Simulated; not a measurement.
# SrO: a response run at many settings

This session takes SrO and sets out to test how the response depends on the settings, sound and unsound.

Method: DFT PBEsol, scalar-relativistic, plane waves, PAW.

### Step 1. The starting structure

The structure is cubic, space group F-43m (No. 216). Conventional cell: a = 5.447 Å, b = 5.447 Å, c = 5.447 Å, α = 90.00°, β = 90.00°, γ = 90.00°. Around Sr (site symmetry -43m) lie 4 O at 2.36 Å. O (site symmetry -43m) has 4 Sr at 2.36 Å as nearest neighbours.

As a file:

```cif
data_structure
_symmetry_space_group_name_H-M 'P 1'
_symmetry_Int_Tables_number 1
_cell_length_a 3.8518
_cell_length_b 3.8518
_cell_length_c 3.8518
_cell_angle_alpha 60.000
_cell_angle_beta 60.000
_cell_angle_gamma 60.000
_cell_volume 40.41
loop_
_atom_site_label
_atom_site_type_symbol
_atom_site_fract_x
_atom_site_fract_y
_atom_site_fract_z
_atom_site_occupancy
Sr1 Sr 0.00000 0.00000 0.00000 1
O1 O 0.25000 0.25000 0.25000 1
```

This is a trial structure built by rule; it need not be a known or stable form of this composition.

The cell is the ideal cubic zincblende prototype; whether it is the stable structure of this composition wasn't checked.

### Step 2. The reference run: elastic constants

File input.yaml:

```yaml
crystal:
  lattice:
    - [0.0, 2.7236, 2.7236]
    - [2.7236, 0.0, 2.7236]
    - [2.7236, 2.7236, 0.0]
  atoms:
    - { symbol: Sr, position: [0.0, 0.0, 0.0] }
    - { symbol: O, position: [0.25, 0.25, 0.25] }
basis:
  ecutwfc: 420
kpoints:
  mp_grid: { grid: [8, 8, 8] }
hamiltonian:
  xc: pbesol
scf:
  occupations: { method: fixed }
output:
  forces: true
  stress: true
  eigenvalues: true
elastic:
  mode: relaxed_ion
  stencil: two_point
```

Started as:

```bash
$ dft run input.yaml --threads 1 --pin off --max-ram 1228MiB --backend cpu --events-out ev --progress --plain --runs-dir out
```

Log:

```text
Warning: RAYON_NUM_THREADS=1 ignored (pool sized by the plan → 1); use --threads N
Engine: dft, aarch64-unknown-linux-gnu
Pseudopotentials: kind: paw
Pseudopotential: Sr, paw, valence charge 10, recommended cutoff 420 eV (normal), Sr.paw
Pseudopotential: O, paw, valence charge 6, recommended cutoff 420 eV (normal), O.paw
Functional definition: PBEsol
  exchange = pbesol_x
  correlation = pbesol_c
Crystal: 2 atoms, lattice volume = 40.407 Å³
Basis set: ecut = 420 eV, 749 PW (Γ), exchange–correlation on 54×54×54 points (8 copies of the dense FFT grid, shifted against one another)
Bands: 12, of which v1, the nominal top of the filled ones, is band 8 counted from 1 (7 counted from 0)
Symmetry: 24 space group operations
Space group: F-43m (ITA 216), of the structure as read, at distance tolerance 3.4e-5 Å
k-points: 29 of 512 (time reversal used)
Non-local potential: Sr, projectors of the file, l = 0: 3, l = 1: 2, l = 2: 2
Non-local potential: O, projectors of the file, l = 0: 2, l = 1: 2, l = 2: 1
PAW form: soft (Blöchl's): semilocal exchange-correlation on the pseudo side does not see the compensation charge
PAW frozen core: Sr, regenerated for the run's functional, and the local potential with it (the file was generated under x = pbe(κ = 0.804, μ = 0.2195149727645171), c = pbe(β = 0.06672455060314922))
PAW frozen core: O, regenerated for the run's functional, and the local potential with it (the file was generated under x = pbe(κ = 0.804, μ = 0.2195149727645171), c = pbe(β = 0.06672455060314922))
PAW one-centre angular grid: Sr, 110 points (default); XC on 64 Gauss nodes
PAW one-centre angular grid: O, 110 points (default); XC on 64 Gauss nodes
Initial density: superposition of atomic densities (neutral atoms: chi_scale 0, normalization atom), corrected by the library's trained network
Initial wavefunctions: pseudopotential atomic-orbital guess
Functional: x = pbesol(κ = 0.804, μ = 0.12345679012345678), c = pbesol(β = 0.046)
SCF iter   1: F=—  HF=-4055.736858 eV  |F-HF|=—  |Δ(HF+E_count)|=         —  Δρ=1.17e-2  dr2=5.04e-2  ethr=1.77e-3  ⟨swp⟩=6.6  Hψ=2366  notcnv=0  defer=47
preconditioner: auto → none  [insulator: Δε(μ)=2.397 eV  Ē_g=15.547 eV  n_scr=14 (ndim 8)  ℏωp=21.9 eV  f_vac=0.064  ε∞_Penn≈3.0]
SCF iter   2: F=—  HF=-4055.738260 eV  |F-HF|=—  |Δ(HF+E_count)|=   1.40e-3  Δρ=1.17e-2  dr2=5.18e-2  ethr=3.15e-4  ⟨swp⟩=2.0  Hψ=814  notcnv=0  defer=53
SCF iter   3: F=—  HF=-4055.726668 eV  |F-HF|=—  |Δ(HF+E_count)|=   1.16e-2  Δρ=6.68e-4  dr2=1.21e-4  ethr=3.15e-4  ⟨swp⟩=2.0  Hψ=486  notcnv=0  defer=51
SCF iter   4: F=—  HF=-4055.726835 eV  |F-HF|=—  |Δ(HF+E_count)|=   1.68e-4  Δρ=1.81e-4  dr2=1.15e-5  ethr=7.54e-7  ⟨swp⟩=2.9  Hψ=709  notcnv=0  defer=54
SCF iter   5: F=—  HF=-4055.726849 eV  |F-HF|=—  |Δ(HF+E_count)|=   1.33e-5  Δρ=5.76e-5  dr2=5.12e-7  ethr=7.19e-8  ⟨swp⟩=2.0  Hψ=576  notcnv=0  defer=28
SCF iter   6: F=—  HF=-4055.726857 eV  |F-HF|=—  |Δ(HF+E_count)|=   8.08e-6  Δρ=9.13e-6  dr2=1.44e-8  ethr=3.20e-9  ⟨swp⟩=2.3  Hψ=512  notcnv=0  defer=4
SCF iter   7: F=—  HF=-4055.726857 eV  |F-HF|=—  |Δ(HF+E_count)|=   3.39e-8  Δρ=7.63e-7  dr2=1.94e-10  ethr=9.02e-11  ⟨swp⟩=2.1  Hψ=553  notcnv=0  defer=4
SCF iter   8: F=—  HF=-4055.726857 eV  |F-HF|=—  |Δ(HF+E_count)|=  3.66e-10  Δρ=7.44e-8  dr2=2.19e-12  ethr=1.21e-12  ⟨swp⟩=2.0  Hψ=573  notcnv=0  defer=4
SCF iter   9: F=-4055.726857 eV  HF=-4055.726857 eV  |F-HF|=4.55e-13  |Δ(HF+E_count)|=  4.55e-13  Δρ=9.43e-9  dr2=1.81e-14  ethr=1.00e-12  ⟨swp⟩=9.1  Hψ=2303  notcnv=0
SCF 1 converged in 9 iterations: F = -4055.726857 eV  dr2 = 1.81e-14
Crystal: 2 atoms, lattice volume = 40.326 Å³
Symmetry: 8 space group operations
k-points: 59 of 512 (time reversal used)
Initial density: handed on by an earlier stage of this run
Initial wavefunctions: those handed on with the density
iter 1 solved again at ethr=8.28e-8 eV; its pass at ethr=3.10e-3 eV (dr2=1.32e-5 eV) is discarded
SCF iter   1: F=—  HF=-4055.724939 eV  |F-HF|=—  |Δ(HF+E_count)|=         —  Δρ=1.42e-4  dr2=5.57e-6  ethr=8.28e-8  ⟨swp⟩=3.1  Hψ=4758  notcnv=0  defer=118
preconditioner: auto → none  [insulator: Δε(μ)=2.577 eV  Ē_g=15.634 eV  n_scr=14 (ndim 8)  ℏωp=21.9 eV  f_vac=0.056  ε∞_Penn≈3.0]
SCF iter   2: F=—  HF=-4055.724955 eV  |F-HF|=—  |Δ(HF+E_count)|=   1.60e-5  Δρ=7.89e-5  dr2=1.78e-6  ethr=3.48e-8  ⟨swp⟩=2.1  Hψ=929  notcnv=0  defer=58
SCF iter   3: F=—  HF=-4055.724959 eV  |F-HF|=—  |Δ(HF+E_count)|=   3.90e-6  Δρ=6.65e-5  dr2=1.61e-6  ethr=1.11e-8  ⟨swp⟩=2.3  Hψ=1044  notcnv=0  defer=47
SCF iter   4: F=—  HF=-4055.724959 eV  |F-HF|=—  |Δ(HF+E_count)|=   9.01e-9  Δρ=7.82e-6  dr2=1.59e-8  ethr=1.01e-8  ⟨swp⟩=2.0  Hψ=885  notcnv=0  defer=47
SCF iter   5: F=—  HF=-4055.724959 eV  |F-HF|=—  |Δ(HF+E_count)|=   1.75e-8  Δρ=1.25e-6  dr2=4.08e-10  ethr=9.95e-11  ⟨swp⟩=2.3  Hψ=1095  notcnv=0  defer=47
SCF iter   6: F=—  HF=-4055.724959 eV  |F-HF|=—  |Δ(HF+E_count)|=  5.63e-10  Δρ=1.25e-7  dr2=6.00e-12  ethr=2.55e-12  ⟨swp⟩=2.2  Hψ=1160  notcnv=0  defer=47
SCF iter   7: F=—  HF=-4055.724959 eV  |F-HF|=—  |Δ(HF+E_count)|=  1.00e-11  Δρ=3.71e-8  dr2=3.05e-13  ethr=3.75e-14 (applied; sched 1.00e-12)  ⟨swp⟩=2.3  Hψ=1132  notcnv=0  defer=47
SCF iter   8: F=-4055.724959 eV  HF=-4055.724959 eV  |F-HF|=1.36e-12  |Δ(HF+E_count)|=  1.36e-12  Δρ=4.39e-9  dr2=5.70e-15  ethr=1.00e-12  ⟨swp⟩=5.2  Hψ=2671  notcnv=0
SCF 2 converged in 8 iterations: F = -4055.724959 eV  dr2 = 5.70e-15
Crystal: 2 atoms, lattice volume = 40.488 Å³
Basis set: ecut = 420 eV, 773 PW (Γ), exchange–correlation on 54×54×54 points (8 copies of the dense FFT grid, shifted against one another)
iter 1 solved again at ethr=1.69e-10 eV; its pass at ethr=3.10e-3 eV (dr2=2.70e-8 eV) is discarded
SCF iter   1: F=—  HF=-4055.728617 eV  |F-HF|=—  |Δ(HF+E_count)|=         —  Δρ=5.60e-5  dr2=2.70e-8  ethr=1.69e-10  ⟨swp⟩=3.4  Hψ=4426  notcnv=0  defer=60
preconditioner: auto → none  [insulator: Δε(μ)=2.570 eV  Ē_g=15.621 eV  n_scr=14 (ndim 8)  ℏωp=21.8 eV  f_vac=0.057  ε∞_Penn≈3.0]
SCF iter   2: F=—  HF=-4055.728647 eV  |F-HF|=—  |Δ(HF+E_count)|=   3.05e-5  Δρ=2.80e-5  dr2=6.76e-9  ethr=1.69e-10  ⟨swp⟩=2.0  Hψ=1180  notcnv=0  defer=60
SCF iter   3: F=—  HF=-4055.728652 eV  |F-HF|=—  |Δ(HF+E_count)|=   4.96e-6  Δρ=7.75e-7  dr2=9.28e-11  ethr=4.22e-11  ⟨swp⟩=2.4  Hψ=1071  notcnv=0  defer=60
SCF iter   4: F=—  HF=-4055.728652 eV  |F-HF|=—  |Δ(HF+E_count)|=   1.62e-9  Δρ=4.72e-7  dr2=6.73e-11  ethr=5.80e-13 (applied; sched 1.00e-12)  ⟨swp⟩=2.6  Hψ=1121  notcnv=0  defer=60
SCF iter   5: F=—  HF=-4055.728652 eV  |F-HF|=—  |Δ(HF+E_count)|=  9.09e-12  Δρ=1.68e-7  dr2=3.42e-12  ethr=4.20e-13 (applied; sched 1.00e-12)  ⟨swp⟩=2.0  Hψ=872  notcnv=0  defer=60
SCF iter   6: F=-4055.728652 eV  HF=-4055.728652 eV  |F-HF|=9.09e-13  |Δ(HF+E_count)|=  8.19e-12  Δρ=2.48e-8  dr2=7.94e-14  ethr=1.00e-12  ⟨swp⟩=4.0  Hψ=3319  notcnv=0
SCF 3 converged in 6 iterations: F = -4055.728652 eV  dr2 = 7.94e-14
Symmetry: 4 space group operations
k-points: 95 of 512 (time reversal used)
Initial wavefunctions: pseudopotential atomic-orbital guess (no wavefunctions were taken with the density)
iter 1 solved again at ethr=3.25e-6 eV; its pass at ethr=3.10e-3 eV (dr2=5.21e-4 eV) is discarded
SCF iter   1: F=—  HF=-4055.727004 eV  |F-HF|=—  |Δ(HF+E_count)|=         —  Δρ=1.17e-3  dr2=4.13e-4  ethr=3.25e-6  ⟨swp⟩=2.8  Hψ=10477  notcnv=0  defer=184
preconditioner: auto → none  [insulator: Δε(μ)=2.570 eV  Ē_g=15.628 eV  n_scr=14 (ndim 8)  ℏωp=21.9 eV  f_vac=0.057  ε∞_Penn≈3.0]
SCF iter   2: F=—  HF=-4055.726833 eV  |F-HF|=—  |Δ(HF+E_count)|=   1.70e-4  Δρ=4.31e-4  dr2=4.96e-5  ethr=2.58e-6  ⟨swp⟩=2.0  Hψ=1900  notcnv=0  defer=183
SCF iter   3: F=—  HF=-4055.726829 eV  |F-HF|=—  |Δ(HF+E_count)|=   4.38e-6  Δρ=5.20e-5  dr2=5.24e-7  ethr=3.10e-7  ⟨swp⟩=2.4  Hψ=1900  notcnv=0  defer=165
SCF iter   4: F=—  HF=-4055.726828 eV  |F-HF|=—  |Δ(HF+E_count)|=   9.48e-7  Δρ=1.65e-5  dr2=4.22e-8  ethr=3.27e-9  ⟨swp⟩=2.2  Hψ=1813  notcnv=0  defer=42
SCF iter   5: F=—  HF=-4055.726828 eV  |F-HF|=—  |Δ(HF+E_count)|=   1.72e-8  Δρ=1.39e-5  dr2=7.09e-8  ethr=2.64e-10  ⟨swp⟩=2.0  Hψ=1805  notcnv=0  defer=42
SCF iter   6: F=—  HF=-4055.726828 eV  |F-HF|=—  |Δ(HF+E_count)|=   1.45e-8  Δρ=3.28e-6  dr2=3.66e-9  ethr=2.64e-10  ⟨swp⟩=2.2  Hψ=1581  notcnv=0  defer=42
SCF iter   7: F=—  HF=-4055.726828 eV  |F-HF|=—  |Δ(HF+E_count)|=  7.60e-10  Δρ=4.38e-7  dr2=5.79e-11  ethr=2.28e-11  ⟨swp⟩=2.0  Hψ=1409  notcnv=0  defer=42
SCF iter   8: F=—  HF=-4055.726828 eV  |F-HF|=—  |Δ(HF+E_count)|=  3.18e-12  Δρ=4.08e-8  dr2=5.80e-13  ethr=3.62e-13 (applied; sched 1.00e-12)  ⟨swp⟩=2.8  Hψ=1769  notcnv=0  defer=42
SCF iter   9: F=-4055.726828 eV  HF=-4055.726828 eV  |F-HF|=4.55e-13  |Δ(HF+E_count)|=  2.27e-12  Δρ=1.30e-8  dr2=4.39e-14  ethr=1.00e-12  ⟨swp⟩=5.0  Hψ=4409  notcnv=0
SCF 4 converged in 9 iterations: F = -4055.726828 eV  dr2 = 4.39e-14
relax step   1: F+E_penalty+E_count = -4055.72682793 eV  Δ(F+E_penalty+E_count) = +0.000e0 eV  max|allowed force component| = 1.365e-2 eV/Å  Δτ_max = 0.0000 Å  (9 SCF iters, accepted)
iter 1 solved again at ethr=1.28e-8 eV; its pass at ethr=3.10e-3 eV (dr2=2.05e-6 eV) is discarded
SCF iter   1: F=—  HF=-4055.726828 eV  |F-HF|=—  |Δ(HF+E_count)|=         —  Δρ=1.05e-4  dr2=2.38e-6  ethr=1.28e-8  ⟨swp⟩=3.1  Hψ=7048  notcnv=0  defer=188
preconditioner: auto → none  [insulator: Δε(μ)=2.576 eV  Ē_g=15.628 eV  n_scr=14 (ndim 8)  ℏωp=21.9 eV  f_vac=0.057  ε∞_Penn≈3.0]
SCF iter   2: F=—  HF=-4055.726843 eV  |F-HF|=—  |Δ(HF+E_count)|=   1.49e-5  Δρ=4.76e-5  dr2=3.44e-7  ethr=1.28e-8  ⟨swp⟩=2.0  Hψ=1804  notcnv=0  defer=188
SCF iter   3: F=—  HF=-4055.726843 eV  |F-HF|=—  |Δ(HF+E_count)|=   3.61e-8  Δρ=9.87e-6  dr2=2.53e-8  ethr=2.15e-9  ⟨swp⟩=2.0  Hψ=1900  notcnv=0  defer=188
SCF iter   4: F=—  HF=-4055.726843 eV  |F-HF|=—  |Δ(HF+E_count)|=   2.93e-9  Δρ=8.66e-6  dr2=2.68e-8  ethr=1.58e-10  ⟨swp⟩=2.0  Hψ=1799  notcnv=0  defer=188
SCF iter   5: F=—  HF=-4055.726843 eV  |F-HF|=—  |Δ(HF+E_count)|=   5.57e-9  Δρ=1.19e-6  dr2=1.92e-10  ethr=1.58e-10  ⟨swp⟩=2.0  Hψ=1425  notcnv=0  defer=188
SCF iter   6: F=—  HF=-4055.726843 eV  |F-HF|=—  |Δ(HF+E_count)|=  5.23e-11  Δρ=8.29e-8  dr2=1.62e-12  ethr=1.20e-12  ⟨swp⟩=2.5  Hψ=1710  notcnv=0  defer=188
SCF iter   7: F=-4055.726843 eV  HF=-4055.726843 eV  |F-HF|=0.00e0  |Δ(HF+E_count)|=  1.36e-12  Δρ=1.88e-8  dr2=6.74e-14  ethr=1.00e-12  ⟨swp⟩=6.0  Hψ=4762  notcnv=0
SCF 5 converged in 7 iterations: F = -4055.726843 eV  dr2 = 6.74e-14
relax step   2: F+E_penalty+E_count = -4055.72684261 eV  Δ(F+E_penalty+E_count) = -1.468e-5 eV  max|allowed force component| = 1.035e-3 eV/Å  Δτ_max = 0.0010 Å  (7 SCF iters, accepted)
SCF iter   1: F=—  HF=-4055.726827 eV  |F-HF|=—  |Δ(HF+E_count)|=         —  Δρ=8.71e-6  dr2=1.61e-8  ethr=1.00e-9  ⟨swp⟩=5.0  Hψ=6730  notcnv=0  defer=189
SCF iter   2: F=—  HF=-4055.726843 eV  |F-HF|=—  |Δ(HF+E_count)|=   1.55e-5  Δρ=4.39e-6  dr2=3.81e-9  ethr=1.01e-10  ⟨swp⟩=2.0  Hψ=2660  notcnv=0  defer=189
SCF iter   3: F=—  HF=-4055.726843 eV  |F-HF|=—  |Δ(HF+E_count)|=  6.77e-10  Δρ=4.00e-6  dr2=5.73e-9  ethr=2.38e-11  ⟨swp⟩=2.0  Hψ=1805  notcnv=0  defer=189
SCF iter   4: F=—  HF=-4055.726843 eV  |F-HF|=—  |Δ(HF+E_count)|=   1.22e-9  Δρ=5.50e-7  dr2=3.76e-11  ethr=2.38e-11  ⟨swp⟩=2.0  Hψ=1425  notcnv=0  defer=189
SCF iter   5: F=—  HF=-4055.726843 eV  |F-HF|=—  |Δ(HF+E_count)|=  1.46e-11  Δρ=1.57e-7  dr2=5.53e-12  ethr=2.35e-13 (applied; sched 1.00e-12)  ⟨swp⟩=2.9  Hψ=2088  notcnv=0  defer=189
SCF iter   6: F=—  HF=-4055.726843 eV  |F-HF|=—  |Δ(HF+E_count)|=  1.36e-12  Δρ=2.99e-8  dr2=1.02e-13  ethr=3.46e-14 (applied; sched 1.00e-12)  ⟨swp⟩=2.1  Hψ=1459  notcnv=0  defer=189
SCF iter   7: F=-4055.726843 eV  HF=-4055.726843 eV  |F-HF|=2.27e-12  |Δ(HF+E_count)|=  4.55e-13  Δρ=3.61e-9  dr2=2.80e-15  ethr=1.00e-12  ⟨swp⟩=4.1  Hψ=3815  notcnv=0
SCF 6 converged in 7 iterations: F = -4055.726843 eV  dr2 = 2.80e-15
relax step   3: F+E_penalty+E_count = -4055.72684269 eV  Δ(F+E_penalty+E_count) = -8.491e-8 eV  max|allowed force component| = 5.661e-8 eV/Å  Δτ_max = 0.0001 Å  (7 SCF iters, accepted)
[... 22 lines left out ...]
relax step   1: F+E_penalty+E_count = -4055.72682793 eV  Δ(F+E_penalty+E_count) = +0.000e0 eV  max|allowed force component| = 1.365e-2 eV/Å  Δτ_max = 0.0000 Å  (9 SCF iters, accepted)
iter 1 solved again at ethr=1.50e-8 eV; its pass at ethr=3.10e-3 eV (dr2=2.40e-6 eV) is discarded
SCF iter   1: F=—  HF=-4055.726827 eV  |F-HF|=—  |Δ(HF+E_count)|=         —  Δρ=1.13e-4  dr2=2.79e-6  ethr=1.50e-8  ⟨swp⟩=3.1  Hψ=7076  notcnv=0  defer=189
SCF iter   2: F=—  HF=-4055.726842 eV  |F-HF|=—  |Δ(HF+E_count)|=   1.42e-5  Δρ=5.15e-5  dr2=4.02e-7  ethr=1.50e-8  ⟨swp⟩=2.0  Hψ=1804  notcnv=0  defer=21
SCF iter   3: F=—  HF=-4055.726843 eV  |F-HF|=—  |Δ(HF+E_count)|=   1.17e-6  Δρ=1.03e-5  dr2=2.70e-8  ethr=2.51e-9  ⟨swp⟩=2.0  Hψ=1900  notcnv=0  defer=2
SCF iter   4: F=—  HF=-4055.726843 eV  |F-HF|=—  |Δ(HF+E_count)|=   3.55e-9  Δρ=9.08e-6  dr2=2.94e-8  ethr=1.69e-10  ⟨swp⟩=2.0  Hψ=1809  notcnv=0  defer=2
SCF iter   5: F=—  HF=-4055.726843 eV  |F-HF|=—  |Δ(HF+E_count)|=   6.12e-9  Δρ=1.29e-6  dr2=2.34e-10  ethr=1.69e-10  ⟨swp⟩=2.0  Hψ=1425  notcnv=0  defer=2
SCF iter   6: F=—  HF=-4055.726843 eV  |F-HF|=—  |Δ(HF+E_count)|=  6.18e-11  Δρ=9.01e-8  dr2=1.89e-12  ethr=1.46e-12  ⟨swp⟩=2.6  Hψ=1710  notcnv=0  defer=2
SCF iter   7: F=-4055.726843 eV  HF=-4055.726843 eV  |F-HF|=4.55e-13  |Δ(HF+E_count)|=  1.82e-12  Δρ=1.96e-8  dr2=7.69e-14  ethr=1.00e-12  ⟨swp⟩=4.0  Hψ=5319  notcnv=0
SCF 9 converged in 7 iterations: F = -4055.726843 eV  dr2 = 7.69e-14
relax step   2: F+E_penalty+E_count = -4055.72684269 eV  Δ(F+E_penalty+E_count) = -1.476e-5 eV  max|allowed force component| = 7.203e-7 eV/Å  Δτ_max = 0.0011 Å  (7 SCF iters, accepted)
iter 1 solved again at ethr=3.09e-12 eV; its pass at ethr=3.10e-3 eV (dr2=4.94e-10 eV) is discarded
SCF iter   1: F=—  HF=-4055.726827 eV  |F-HF|=—  |Δ(HF+E_count)|=         —  Δρ=1.44e-6  dr2=4.25e-10  ethr=3.09e-12  ⟨swp⟩=2.0  Hψ=6819  notcnv=0  defer=4
SCF iter   2: F=—  HF=-4055.726843 eV  |F-HF|=—  |Δ(HF+E_count)|=   1.55e-5  Δρ=1.95e-6  dr2=1.33e-9  ethr=2.66e-12  ⟨swp⟩=4.0  Hψ=2563  notcnv=0  defer=4
SCF iter   3: F=—  HF=-4055.726843 eV  |F-HF|=—  |Δ(HF+E_count)|=  2.56e-10  Δρ=6.57e-7  dr2=1.06e-10  ethr=2.66e-12  ⟨swp⟩=2.0  Hψ=1427  notcnv=0  defer=4
SCF iter   4: F=—  HF=-4055.726843 eV  |F-HF|=—  |Δ(HF+E_count)|=  7.28e-12  Δρ=4.12e-7  dr2=3.55e-11  ethr=6.62e-13 (applied; sched 1.00e-12)  ⟨swp⟩=1.0  Hψ=1140  notcnv=0  defer=4
SCF iter   5: F=—  HF=-4055.726843 eV  |F-HF|=—  |Δ(HF+E_count)|=  5.91e-12  Δρ=2.86e-7  dr2=1.67e-11  ethr=2.22e-13 (applied; sched 1.00e-12)  ⟨swp⟩=1.0  Hψ=1140  notcnv=0  defer=4
SCF iter   6: F=—  HF=-4055.726843 eV  |F-HF|=—  |Δ(HF+E_count)|=  5.00e-12  Δρ=1.69e-7  dr2=5.85e-12  ethr=1.04e-13 (applied; sched 1.00e-12)  ⟨swp⟩=1.0  Hψ=1140  notcnv=0  defer=4
SCF iter   7: F=—  HF=-4055.726843 eV  |F-HF|=—  |Δ(HF+E_count)|=  1.82e-12  Δρ=8.57e-8  dr2=1.50e-12  ethr=3.65e-14 (applied; sched 1.00e-12)  ⟨swp⟩=1.3  Hψ=1199  notcnv=0  defer=4
SCF iter   8: F=—  HF=-4055.726843 eV  |F-HF|=—  |Δ(HF+E_count)|=  4.55e-13  Δρ=3.61e-8  dr2=2.60e-13  ethr=9.38e-15 (applied; sched 1.00e-12)  ⟨swp⟩=1.9  Hψ=1300  notcnv=0  defer=4
SCF iter   9: F=-4055.726843 eV  HF=-4055.726843 eV  |F-HF|=0.00e0  |Δ(HF+E_count)|=  1.36e-12  Δρ=1.50e-8  dr2=4.50e-14  ethr=1.00e-12  ⟨swp⟩=4.8  Hψ=3871  notcnv=0
SCF 10 converged in 9 iterations: F = -4055.726843 eV  dr2 = 4.50e-14
SCF converged after 9 iterations
Free energy (F): -4055.726857 eV
Harris-Foulkes:  -4055.726857 eV  (|F-HF|=4.55e-13)
Internal energy: -4055.726857 eV  (E = F + TS)
E sigma→0 (E₀):  -4055.726857 eV
Fermi energy:    5.739657 eV
--- Per-component energies (eV) ---
  E_band       = -88.575090
  E_kinetic    = 423.752863
  E_local      = -1044.563947  (includes V_loc(G=0)·N_el)
  E_nonlocal   = 252.000492
  E_hartree    = 307.509013
  E_xc         = -246.639106
  E_vxc        = -257.808728  (∫ρ·V_xc dr)
  E_paw        = -2796.599359  (= ΣΔE_a)
  E_vpaw       = -76.976219  (= ΣTr[D̂ρ^β])
  E_aug_tail   = 0.002421  (compensation charges beyond the density's cutoff)
  E_ewald      = -951.358869
  E_core_change = 0.169635  (= ΣΔE_core)
  E_smearing   = -0.000000  (= −TS)
  E_closure    = -0.000000  (closes the sum)
  Σ components = -4055.726857   (vs F -4055.726857, Δ=0.00e0)
--- Forces (eV/Å), atoms counted from 1 ---
  atom   1  Sr     0.00000000    -0.00000000     0.00000000
  atom   2  O     -0.00000000     0.00000000    -0.00000000
  max |Σ_I F_I| component: 1.85e-16 eV/Å
--- Stress (GPa, compression-positive) ---
        3.643240       0.000000      -0.000000
       -0.000000       3.643240       0.000000
       -0.000000       0.000000       3.643240
  P = ⅓ Tr σ = 3.6432 GPa (36.432 kbar)
--- Band table (eV; the first three rows and the last of 29) ---
  k-point 0: bands = ["-26.0574", "-9.0574", "-7.9346", "-7.9346", "-7.9346", "4.7145", "4.7145", "4.7145", "8.3154", "14.0836", "14.0836", "15.5188"]
  k-point 1: bands = ["-26.0445", "-9.3966", "-7.9521", "-7.9521", "-7.6437", "4.6199", "4.7764", "4.7764", "8.8589", "13.7206", "13.7206", "15.1388"]
  k-point 2: bands = ["-26.0131", "-9.9282", "-7.9938", "-7.9938", "-7.2402", "4.6166", "4.9176", "4.9176", "9.9682", "13.3969", "13.3969", "14.3988"]
  k-point 28: bands = ["-25.9386", "-10.6045", "-8.4130", "-8.2523", "-6.3757", "4.9525", "4.9582", "5.7397", "10.3692", "11.4831", "14.6348", "15.8142"]
--- Elastic constants: 2 strain directions × 2 members + reference (group order 24) ---
  dense FFT box of the reference and of every strained cell: 27×27×27
  strains applied: 11, 23; error gains: componentwise 1.00 (the most a stress slope's error grows in a printed constant), spectral 1.73 (1 for all six strains in a standard setting)
  C = ∂σ_k/∂η_j (tension-positive GPa; Voigt order 11 22 33 23 13 12):
        84.013     78.747     78.747     -0.000      0.000      0.000
        78.747     84.013     78.747     -0.000      0.000      0.000
        78.747     78.747     84.013     -0.000      0.000      0.000
        -0.000     -0.000     -0.000     23.361     -0.000      0.000
         0.000      0.000     -0.000      0.000     23.361     -0.000
        -0.000      0.000     -0.000      0.000     -0.000     23.361
  reference stress σ⁰ (GPa):     -3.643     -3.643     -3.643     -0.000      0.000     -0.000
  C* (energy form; C + prestress term) asymmetry max|C*_kj − C*_jk| = 1.421e-14 GPa — a small one proves nothing (zero by symmetry where the batch's group is 432, −43m or m−3m); a large one is finite-difference/SCF noise where every solve meets its electron count
  moduli (Voigt/Reuss/Hill, GPa): K = 80.50/80.50/80.50   G = 15.07/5.63/10.35   E = 29.78   ν = 0.438
  mechanically stable: yes (min eigenvalue of sym C = 5.27 GPa)
  strain η (Voigt 11):  stress-route row diagonal C_11 = 84.01 GPa, energy-path curvature d²(F+E_count+ΔE)/dδ²/Ω₀ = 84.61 GPa
         δ    σ_11 (GPa)             F (eV)   n_scf  n_hpsi   n_pw
    -2.000e-3      -3.8111       -4055.7249587       8   14123    817   relax 0 steps, max|allowed force component| 1.67e-16 eV/Å
     2.000e-3      -3.4750       -4055.7286521       6   12434    817   relax 0 steps, max|allowed force component| 1.67e-16 eV/Å
  strain η (Voigt 23):  stress-route row diagonal C_44 = 23.36 GPa, energy-path curvature d²(F+E_count+ΔE)/dδ²/Ω₀ = 25.55 GPa
         δ    σ_23 (GPa)             F (eV)   n_scf  n_hpsi   n_pw
    -2.000e-3      -0.0467       -4055.7268427       9   21276    817   relax 3 steps, max|allowed force component| 5.66e-8 eV/Å
     2.000e-3       0.0467       -4055.7268427       9   21313    817   relax 2 steps, max|allowed force component| 7.20e-7 eV/Å
```

Wall time 62 s (1 thread of Arm Neoverse N1, shared host); peak memory 0.35 GiB.

The cell stands under 3.6 GPa, so these are stress–strain coefficients at that pressure.

What follows for a polycrystal (Hill averages; density 4.258 g/cm³):

| quantity | value |
| --- | --- |
| bulk modulus B | 80.5 GPa |
| shear modulus G | 10.4 GPa |
| B/G | 7.78 |
| universal anisotropy index | 8.38 |
| sound speeds v_l, v_t | 4706, 1559 m/s |
| Debye temperature Θ | 194 K |

Young's modulus by Cartesian direction:

| direction | E (GPa) |
| --- | --- |
| (1, 0, 0) | 8 |
| (0, 1, 0) | 8 |
| (0, 0, 1) | 8 |
| (1, 1, 0) | 23 |
| (1, 0, 1) | 23 |
| (0, 1, 1) | 23 |
| (1, 1, 1) | 64 |

[end of part 1 of 2]
